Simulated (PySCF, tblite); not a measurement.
# C₃H₉OSeSi radical: geometry, infrared bands and EPR parameters

Wanted: the infrared bands and EPR parameters of C₃H₉OSeSi radical (`[CH2][C@H](C)O[SiH2][SeH]`), by calculation.

Programs: tblite 0.8.0 and PySCF 2.14.0, with density-fitted response routines of our own. Each step states its level of theory. These are calculated values for one molecule in the gas phase, unless marked as measured. Atoms are numbered from 0 throughout.

## (1) The molecule as given

15 atoms, charge 0, multiplicity 2; geometry from: force field or distance geometry start.

Bonds of the start (Å): C0–C1 1.53, C1–C2 1.50, C1–O3 1.37, O3–Si4 1.71, Si4–Se5 2.24, C0–H6 1.12, C0–H7 1.10, C1–H8 1.11, C2–H9 1.11, C2–H10 1.10, C2–H11 1.14, Si4–H12 1.49, Si4–H13 1.48, Se5–H14 1.53.

## (2) Relaxing the molecule with GFN2-xTB

Job settings and geometry (Å):

```
{"job": {"kind": "relax", "xc": "GFN2-xTB", "basis": "xTB"}, "charge": 0, "multiplicity": 2}
C     -1.672100    -0.398200     1.049400
C     -0.547000     0.093400     0.139600
C     -1.191100     1.061000    -0.800800
O     -0.096600    -0.965100    -0.595500
Si     1.569800    -1.295900    -0.438200
Se     2.649200    -0.040000     1.073400
H     -2.362000     0.470400     1.208600
H     -1.282600    -0.776300     2.009000
H      0.238500     0.594000     0.738800
H     -1.426400     2.037800    -0.322000
H     -0.615000     1.196400    -1.731800
H     -2.200700     0.658100    -1.139400
H      1.696300    -2.713500    -0.008100
H      2.150900    -1.258700    -1.799200
H      3.084500     1.344700     0.594300
```

The run is started by

```console
OMP_NUM_THREADS=1 python probes_run.py task.json out
```

The driver reads the jobs from task.json and runs them one after another.

Output:

```text
step      E/eV     max force
  0    -542.35035    3.807
  1    -542.87192    1.717
  2    -543.05450    1.013
  3    -543.12934    0.645
  4    -543.21618    0.564
  5    -543.25985    0.752
  6    -543.30701    0.751
  7    -543.33827    0.475
  8    -543.36305    0.470
  9    -543.38871    0.452
 10    -543.41631    0.475
 11    -543.43674    0.375
 12    -543.45001    0.280
 13    -543.46105    0.273
 14    -543.47181    0.285
 15    -543.48075    0.259
 16    -543.48696    0.156
 17    -543.49170    0.157
 18    -543.49542    0.175
 19    -543.49776    0.156
 20    -543.49925    0.111
 21    -543.50061    0.087
 22    -543.50209    0.120
 23    -543.50338    0.089
 24    -543.50417    0.069
 25    -543.50469    0.059
 26    -543.50525    0.067
 27    -543.50598    0.077
 28    -543.50683    0.072
 29    -543.50763    0.083
 30    -543.50826    0.061
 31    -543.50877    0.056
 32    -543.50926    0.062
 33    -543.50979    0.070
 34    -543.51036    0.077
 35    -543.51095    0.064
 36    -543.51151    0.065
 37    -543.51206    0.071
 38    -543.51266    0.082
 39    -543.51341    0.088
 40    -543.51446    0.090
 41    -543.51584    0.085
 42    -543.51730    0.077
 43    -543.51844    0.097
 44    -543.51923    0.086
 45    -543.51975    0.056
 46    -543.51997    0.063
 47    -543.52025    0.039
 48    -543.52045    0.037
 49    -543.52080    0.039
 50    -543.52107    0.041
 51    -543.52129    0.033
 52    -543.52139    0.025
 53    -543.52148    0.024
 54    -543.52158    0.033
 55    -543.52172    0.037
 56    -543.52189    0.034
 57    -543.52211    0.042
 58    -543.52241    0.048
 59    -543.52281    0.067
 60    -543.52322    0.072
 61    -543.52351    0.048
 62    -543.52365    0.030
 63    -543.52376    0.029
 64    -543.52390    0.043
 65    -543.52404    0.046
 66    -543.52419    0.035
 67    -543.52433    0.028
 68    -543.52446    0.025
 69    -543.52457    0.031
 70    -543.52469    0.035
 71    -543.52484    0.031
 72    -543.52501    0.032
 73    -543.52515    0.025
 74    -543.52526    0.024
 75    -543.52538    0.028
 76    -543.52556    0.030
 77    -543.52610    0.041
 78    -543.52646    0.047
 79    -543.52675    0.054
 80    -543.52699    0.057
 81    -543.52740    0.052
 82    -543.52799    0.061
 83    -543.52881    0.062
 84    -543.52960    0.088
 85    -543.53028    0.078
 86    -543.53070    0.084
 87    -543.53128    0.077
 88    -543.53239    0.079
 89    -543.53360    0.125
 90    -543.53449    0.135
 91    -543.53419    0.241
 92    -543.53678    0.086
 93    -543.53752    0.061
 94    -543.53885    0.094
 95    -543.54001    0.133
 96    -543.54328    0.181
 97    -543.54618    0.113
 98    -543.53451    0.668
 99    -543.55046    0.140
100    -543.55269    0.108
101    -543.55131    0.474
102    -543.55815    0.102
103    -543.56054    0.101
104    -543.55242    0.602
105    -543.56502    0.145
106    -543.56647    0.113
107    -543.56848    0.159
108    -543.56967    0.099
109    -543.57272    0.078
110    -543.57455    0.100
111    -543.57641    0.092
112    -543.57782    0.104
113    -543.57954    0.084
114    -543.58040    0.198
115    -543.58175    0.070
116    -543.58256    0.100
117    -543.58336    0.081
118    -543.58434    0.067
119    -543.58570    0.073
120    -543.58654    0.062
121    -543.58724    0.079
122    -543.58782    0.073
123    -543.58933    0.076
124    -543.59095    0.080
125    -543.59330    0.104
126    -543.59563    0.125
127    -543.59816    0.140
128    -543.60007    0.176
129    -543.60281    0.106
130    -543.60473    0.060
131    -543.60549    0.057
132    -543.60618    0.062
133    -543.60677    0.058
134    -543.60730    0.057
135    -543.60772    0.059
136    -543.60813    0.051
137    -543.60878    0.047
138    -543.60940    0.060
139    -543.61021    0.068
140    -543.61084    0.046
141    -543.61126    0.041
142    -543.61153    0.037
143    -543.61179    0.048
144    -543.61218    0.044
145    -543.61252    0.039
146    -543.61273    0.034
147    -543.61285    0.033
148    -543.61294    0.036
149    -543.61306    0.037
150    -543.61319    0.036
151    -543.61332    0.031
152    -543.61342    0.030
153    -543.61352    0.023
154    -543.61363    0.026
155    -543.61374    0.035
156    -543.61385    0.023
157    -543.61394    0.028
158    -543.61401    0.025
159    -543.61409    0.023
160    -543.61417    0.025
161    -543.61422    0.016
162    -543.61427    0.015
163    -543.61430    0.012
164    -543.61433    0.011
165    -543.61435    0.007
```

Relaxation path: (not every step is listed)

```csv
step,energy from step 0 (eV),largest force (eV/Å)
0,0.0000,3.8070
1,-0.5216,1.7174
2,-0.7041,1.0135
3,-0.7790,0.6453
4,-0.8658,0.5645
5,-0.9095,0.7520
6,-0.9567,0.7510
7,-0.9879,0.4747
8,-1.0127,0.4701
23,-1.1530,0.0889
38,-1.1623,0.0818
53,-1.1711,0.0235
68,-1.1741,0.0255
83,-1.1785,0.0618
98,-1.1842,0.6684
113,-1.2292,0.0839
128,-1.2497,0.1760
143,-1.2614,0.0479
158,-1.2637,0.0255
160,-1.2638,0.0249
161,-1.2639,0.0164
162,-1.2639,0.0153
163,-1.2639,0.0123
164,-1.2640,0.0110
165,-1.2640,0.0073
```

Close pairs (by a distance rule), those that changed most:

```csv
bond,before (Å),after (Å),change (Å)
O3–Si4,1.706,1.604,-0.102
Se5–H14,1.529,1.430,-0.099
C0–C1,1.528,1.466,-0.062
Si4–Se5,2.242,2.299,+0.057
C2–H11,1.139,1.087,-0.052
C0–H6,1.121,1.071,-0.050
C1–O3,1.365,1.406,+0.041
C1–C2,1.495,1.535,+0.039
```

The final coordinates are the input of the step that follows.

## (3) Infrared spectrum with GFN2-xTB

Job settings and geometry (Å):

```
{"job": {"kind": "ir", "xc": "GFN2-xTB", "basis": "xTB"}, "charge": 0, "multiplicity": 2}
C     -1.862860    -0.273745     1.211669
C     -0.717244     0.156318     0.403938
C     -1.128603     1.014504    -0.799812
O      0.016215    -0.969127    -0.011641
Si     1.552209    -1.093774    -0.456714
Se     2.689139     0.633366     0.548529
H     -2.663554     0.407807     1.413319
H     -1.884921    -1.263838     1.618925
H     -0.034718     0.787184     1.025962
H     -1.705364     1.870403    -0.462606
H     -0.241262     1.364767    -1.322135
H     -1.730730     0.418960    -1.481258
H      1.985691    -2.367610     0.088005
H      1.731124    -0.926307    -1.896360
H      3.990464     0.249082     0.098266
```

Output:

```text
mode    cm-1     km/mol
  1      33.7      0.86
  2      58.7      5.41
  3      89.0      3.88
  4     109.2      1.67
  5     168.5     16.33
  6     206.7      0.16
  7     246.3      1.95
  8     330.2      5.20
  9     364.9     52.40
 10     396.6     18.36
 11     409.1      6.62
 12     500.5     40.66
 13     509.7     28.61
 14     576.2     40.50
 15     586.3     30.50
 16     686.9    285.86
 17     752.2    333.29
 18     793.3    118.66
 19     900.7      1.10
 20     962.2     27.83
 21    1029.9     62.45
 22    1056.5     44.29
 23    1140.1    141.71
 24    1187.8     73.35
 25    1238.3      8.65
 26    1277.8     18.08
 27    1362.8      2.78
 28    1387.4      9.52
 29    1473.7      3.37
 30    1482.7      1.14
 31    2125.0    404.68
 32    2264.5    250.97
 33    2347.4    219.09
 34    2608.8     76.90
 35    3031.8     26.51
 36    3044.3     13.31
 37    3054.7     15.12
 38    3150.8      4.82
 39    3204.4     16.15
```

The strongest bands and the atoms that carry them (share of the mass-weighted mode):

```csv
cm⁻¹,km/mol,atoms
687,285.9,"H13 55 %, H12 26 %"
752,333.3,"H13 29 %, H12 20 %, O3 16 %"
793,118.7,"H12 32 %, H13 26 %, Si4 16 %"
1140,141.7,"C1 41 %, O3 26 %"
2125,404.7,H14 99 %
2264,251.0,H13 96 %
2347,219.1,H12 96 %
2609,76.9,H8 94 %
```

## (4) EPR parameters: B3LYP/def2-TZVP-core+pcH-1

Settings changed since step 3:

```diff
@@ -1,2 +1,2 @@
-{"job": {"kind": "ir", "xc": "GFN2-xTB", "basis": "xTB"}, "charge": 0, "multiplicity": 2}
+{"job": {"kind": "epr", "basis": "pcH-1"}, "charge": 0, "multiplicity": 2}
 C     -1.862860    -0.273745     1.211669
```

With the program's defaults for keys left out, this is: UKS B3LYP, def2-TZVP-core on Se, pcH-1 on C H O Si, non-relativistic, mean-field spin-orbit, GIAO.

Output:

```text
UKS, coarse grid
  cycle   1  E = -2885.93882433  |g| = 1.53e+00
  cycle   2  E = -2885.73479436  |g| = 1.05e+00
  cycle   3  E = -2885.92097801  |g| = 6.93e-01
  cycle   4  E = -2886.07461916  |g| = 8.99e-02
  cycle   5  E = -2886.07619464  |g| = 3.35e-02
  cycle   6  E = -2886.07664517  |g| = 6.98e-03
  cycle   7  E = -2886.07666672  |g| = 1.64e-03
  cycle   8  E = -2886.07666754  |g| = 5.90e-04
UKS, final grid
  cycle   1  E = -2886.07666438  |g| = 5.04e-04
  cycle   2  E = -2886.07666435  |g| = 6.10e-04
  cycle   3  E = -2886.07666450  |g| = 5.41e-05
  cycle   4  E = -2886.07666450  |g| = 4.03e-05
  cycle   5  E = -2886.07666450  |g| = 1.46e-05
E = -2886.07666450 Eh   <S^2> = 0.7536 (exact 0.7500)
g shifts (ppm)      1          2          3
  rmc          -136       -136       -136
  gc             10         32         27
  oz_so        -201        388        575
  total        -328        283        466
hyperfine (MHz)  atom isotope    a_iso     a_fc   dipolar eigenvalues
    0   13C      86.90      87.00    -81.39    -80.76    162.14
    1   13C     -37.43     -37.44     -2.40     -0.01      2.40
    2   13C      49.18      49.19     -3.58     -3.31      6.88
    3   17O      -7.31      -7.31     -2.31      0.85      1.46
    4  29Si       1.61       1.61     -0.66      0.26      0.39
    5  77Se      26.30      26.33     -1.01      0.29      0.72
    6    1H     -63.34     -63.35    -39.33     -0.26     39.59
    7    1H     -64.57     -64.59    -39.41     -0.11     39.52
    8    1H     138.16     138.16     -6.18     -2.79      8.98
    9    1H      -2.70      -2.70     -3.67     -2.74      6.41
   10    1H       3.49       3.49     -2.73     -1.83      4.55
   11    1H      -3.32      -3.32     -4.86     -2.19      7.05
   12    1H      -0.03      -0.03     -0.80     -0.73      1.53
   13    1H      -0.21      -0.21     -0.74     -0.64      1.37
   14    1H       7.15       7.14     -0.38     -0.35      0.73
```

It took 3.3 min on 1 thread of Arm Neoverse V1, shared host; peak memory 1.3 GiB.

Principal g values 2.00199, 2.00260, 2.00279; g(iso) = 2.00246, against 2.00232 for a free electron.

Mean a(iso) over the nuclei that a row names, and the largest dipolar term of the row (other rows stand at the frozen geometry):

```csv
nuclei,isotope,a(iso) (MHz),"a(iso) (G, at g = 2.0023)",largest dipolar term (MHz)
H8,1H,138.2,49.3,9.0
C0,13C,86.9,31.0,162.1
"H6, H7",1H,-64.0,-22.8,39.6
C2,13C,49.2,17.5,6.9
C1,13C,-37.4,-13.4,2.4
Se5,77Se,26.3,9.4,-1.0
O3,17O,-7.3,-2.6,-2.3
H14,1H,7.1,2.6,0.7
Si4,29Si,1.6,0.6,-0.7
"H9, H10, H11",1H,-0.8,-0.3,7.0
H13,1H,-0.2,-0.1,1.4
H12,1H,0.0,0.0,1.5
```

Mulliken spin populations:

C0 1.08; C1 -0.07; C2 0.02; O3 0.00; Si4 0.00; Se5 0.00; H6 -0.05; H7 -0.05; H8 0.05; H9 0.00; H10 0.00; H11 0.00; H12 0.00; H13 0.00; H14 0.00

In first order the couplings over 0.8 MHz of 1H give 48 distinct lines over 98.4 G, if the averaged nuclei exchange fast; the same motion can average rows kept apart here too.

The fields below are evaluated on a grid from the run's orbitals.

ELF in a plane through or near 4 of the atoms.

Values, 10 rows by 14 columns:
```
0.00 0.00 0.00 0.00 0.00 0.00 0.00 0.00 0.00 0.00 0.00 0.00 0.00 0.00
0.00 0.00 0.00 0.00 0.00 0.00 0.00 0.00 0.01 0.02 0.00 0.00 0.00 0.00
0.00 0.00 0.00 0.00 0.02 0.01 0.00 0.01 0.78 0.88 0.06 0.00 0.00 0.00
0.00 0.00 0.00 0.01 0.06 0.06 0.14 0.03 0.59 0.70 0.54 0.09 0.00 0.00
0.00 0.00 0.06 0.13 0.56 0.40 0.24 0.38 0.90 0.51 1.00 0.66 0.00 0.00
0.00 0.03 0.83 0.60 0.67 0.74 0.04 0.61 0.56 0.04 0.26 0.04 0.00 0.00
0.00 0.00 0.29 0.31 0.64 0.54 0.01 0.49 0.58 0.99 0.53 0.00 0.00 0.00
0.00 0.00 0.00 0.08 0.33 0.11 0.04 0.97 0.37 0.98 0.65 0.00 0.00 0.00
0.00 0.00 0.00 0.00 0.00 0.00 0.00 0.13 0.03 0.03 0.00 0.00 0.00 0.00
0.00 0.00 0.00 0.00 0.00 0.00 0.00 0.00 0.00 0.00 0.00 0.00 0.00 0.00
```
The map spans 12.8 Å across and 9.5 Å up, centred on the molecule. Atoms in the plane (x, y in Å): C0 (1.9, 1.1), C1 (0.8, 0.2), H6 (2.9, 0.8), H9 (2.0, -1.6).

On the surface of density 0.002 e/bohr³ the electrostatic potential runs from -0.93 V near O3 to 1.22 V near H13.

The spin density lies nearest to C0 64 %; H6, H7 about 10 % each; H8 6 %.

## (5) Summary of results

| quantity | value |
| --- | --- |
| strongest single infrared mode (GFN2-xTB) | 2125 cm⁻¹, 405 km/mol |
| zero-point energy (GFN2-xTB) | 66.0 kcal/mol |
| g(iso) (B3LYP) | 2.00246 |
| ⟨S²⟩ | 0.754 (exact 0.75) |
| largest a(iso) (averaged by class) | 1H on H8, 138.2 MHz |
| potential on the surface of density 0.002 e/bohr³, 1st and 99th percentile | -0.93 V and 1.22 V |

What this shows: Over 165 steps the energy fell by 1.264 eV; of the close pairs, O3–Si4 changed most, 1.706 to 1.604 Å. All 39 modes are real, so the xTB geometry is a minimum. The strongest single mode, at 2125 cm⁻¹, moves mainly H14. GFN2-xTB is a fitted tight-binding method: band positions and strengths are rough. Its intensities can rank the bands wrongly. Most of the unpaired spin sits on C0 (1.08 e). The isotropic g lies 0.1 ppt above the free-electron value. The hyperfine terms hold no scalar relativity, which the heavier nuclei need. These values are for one conformer; the search (at its own cheap level) found 2 more, at 1.16, 1.46 kcal/mol, and measured spectra average over such forms.
